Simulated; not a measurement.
# H7NOSi2: vertical energies of changing the electron count from a Python script

What does it cost to change the electron count of H7NOSi2? A script is to give vertical energies of changing the electron count; the system is H7NOSi2. SMILES: N[SiH2][SiH2]O.

Program: an electronic-structure code, driven from Python. Level of theory: r2SCAN/def2-SVPD. These are calculated values, not measurements.

### 1 Starting point

Bond lengths: N1–Si2 1.657 Å, Si2–Si3 2.331 Å, Si3–O4 1.589 Å, N1–H5 1.010 Å, N1–H6 1.089 Å, Si2–H7 1.480 Å, Si2–H8 1.512 Å, Si3–H9 1.546 Å, Si3–H10 1.502 Å, O4–H11 1.048 Å. Angles (14 of 16 angles, heavy atoms first): N1–Si2–Si3 109.7°, Si2–Si3–O4 112.5°, N1–Si2–H7 107.4°, N1–Si2–H8 107.7°, Si3–Si2–H7 111.0°, Si3–Si2–H8 112.6°, Si2–N1–H5 112.6°, Si2–N1–H6 108.8°, Si2–Si3–H9 108.9°, Si2–Si3–H10 111.7°, O4–Si3–H9 108.9°, O4–Si3–H10 108.2°, Si3–O4–H11 114.5°, H7–Si2–H8 108.2°.

No structure file is read: the coordinates are typed or built in the script.

### 2 The script

The input, ip.py:

```python
# -*- coding: utf-8 -*-
"""Removing and adding an electron on H7NOSi2 at fixed geometry."""

import dft as az


def single_point(molecule, charge=0, unpaired=0):
    calc = (
        molecule.calculation()
        .basis(gaussian="def2-SVPD")
        .functional("r2SCAN")
    )
    if charge:
        calc = calc.charge(charge)
    if unpaired:
        calc = calc.spin("collinear", total=unpaired)
    return calc.run(threads=1, backend="cpu").report["free_energy_ev"]


def main():
    geometry = (
        az.Crystal.molecule()
        .atom("N", (-1.4254, 1.0049, -0.1885))
        .atom("Si", (0.2032, 0.8674, -0.4614))
        .atom("Si", (0.98, -1.1447, 0.4238))
        .atom("O", (-0.0054, -2.3563, 0.133))
        .atom("H", (-1.6375, 1.3013, 0.753))
        .atom("H", (-1.8053, 1.8556, -0.7526))
        .atom("H", (0.4123, 0.9189, -1.9253))
        .atom("H", (0.8764, 2.073, 0.1551))
        .atom("H", (1.145, -0.9895, 1.9528))
        .atom("H", (2.3357, -1.5031, -0.1147))
        .atom("H", (-1.0136, -2.0843, 0.0455))
    )

    # delta-SCF style differences, no relaxation
    parent = single_point(geometry, 0, 0)
    cation = single_point(geometry, 1, 1)
    print(f"E(N)   = {parent:.5f} eV")
    print(f"E(N-1) = {cation:.5f} eV  (1 unpaired)")
    print(f"vertical ionisation energy {cation - parent:.3f} eV")
    anion = single_point(geometry, -1, 1)
    print(f"E(N+1) = {anion:.5f} eV  (1 unpaired)")
    print(f"vertical electron affinity {parent - anion:.3f} eV" + ("" if anion < parent else " (unbound in this basis)"))
    print(f"fundamental gap IP - EA = {cation + anion - 2 * parent:.3f} eV")


if __name__ == "__main__":
    main()
```

### 3 What the engine is handed

The package turns the script's settings into the engine's input (first run):

```yaml
crystal:
  periodic: [false, false, false]
  atoms:
    - { symbol: "N", position_ang: [-1.4254, 1.0049, -0.1885] }
    - { symbol: Si, position_ang: [0.2032, 0.8674, -0.4614] }
    - { symbol: Si, position_ang: [0.98, -1.1447, 0.4238] }
    - { symbol: O, position_ang: [-0.0054, -2.3563, 0.133] }
    - { symbol: H, position_ang: [-1.6375, 1.3013, 0.753] }
    - { symbol: H, position_ang: [-1.8053, 1.8556, -0.7526] }
    - { symbol: H, position_ang: [0.4123, 0.9189, -1.9253] }
    - { symbol: H, position_ang: [0.8764, 2.073, 0.1551] }
    - { symbol: H, position_ang: [1.145, -0.9895, 1.9528] }
    - { symbol: H, position_ang: [2.3357, -1.5031, -0.1147] }
    - { symbol: H, position_ang: [-1.0136, -2.0843, 0.0455] }
basis:
  gaussian:
    orbitals: def2-SVPD
hamiltonian:
  xc: r2scan
```

### 4 Running it

The run is started by

```sh
> python ip.py
```

What it wrote:

```text
E(N)   = -19396.44313 eV
E(N-1) = -19387.24734 eV  (1 unpaired)
vertical ionisation energy 9.196 eV
E(N+1) = -19395.77280 eV  (1 unpaired)
vertical electron affinity -0.670 eV (unbound in this basis)
fundamental gap IP - EA = 9.866 eV
```

It took 50 s on 1 thread of Arm Neoverse V2, shared host; peak memory 0.38 GiB.

### 5 What changed from run to run

The engine's inputs for the other runs:

Run 2, against run 1:

```diff
@@ -19,0 +20,4 @@
+magnetization:
+  spin_polarized: true
+  initial_magnetization: 1.0
+total_charge: 1.0
```

Run 3, against run 1:

```diff
@@ -19,0 +20,4 @@
+magnetization:
+  spin_polarized: true
+  initial_magnetization: 1.0
+total_charge: -1.0
```

Lines on the test bed's own set-up are left out of the output.

A comment line of the script is reworded here; the code is as run.

### 6 What each run gave

One row for each of the 3 runs:

```tsv
run	system	unpaired or total moment	energy (eV)	<S²>	SCF cycles	CPU time (s)
1	H7NOSi2	not set	-19396.4431	0.00	16	6.7
2	H7NOSi2, charge +1	1	-19387.2473	0.76	31	20
3	H7NOSi2, charge -1	1	-19395.7728	0.75	32	24
```

Totals carry meaning only in balanced differences at one level of theory.

### 7 What came out

```
                  quantity      value
vertical ionisation energy   9.196 eV
vertical electron affinity  -0.670 eV
             runs compared          3
```

The ionisation energy is a difference of two total energies at the neutral geometry. The added electron isn't bound in this basis, so the negative affinity reflects the basis as much as the molecule. At this unrelaxed geometry removing an electron costs 9.20 eV and an added one is unbound in this basis (by 0.67 eV). What to keep in mind:
- The geometry is a force-field or estimated start, not a minimum of this method, and the basis set is short of its limit. All parts are taken at fixed geometry, without zero-point energy. At an unrelaxed start these energies can be a whole eV from those at the minimum, and a small affinity can change sign.
- A negative electron affinity means that the anion is unbound here; its size hangs on the basis and tends to about zero as the basis grows, and so does its part in any gap built on it.
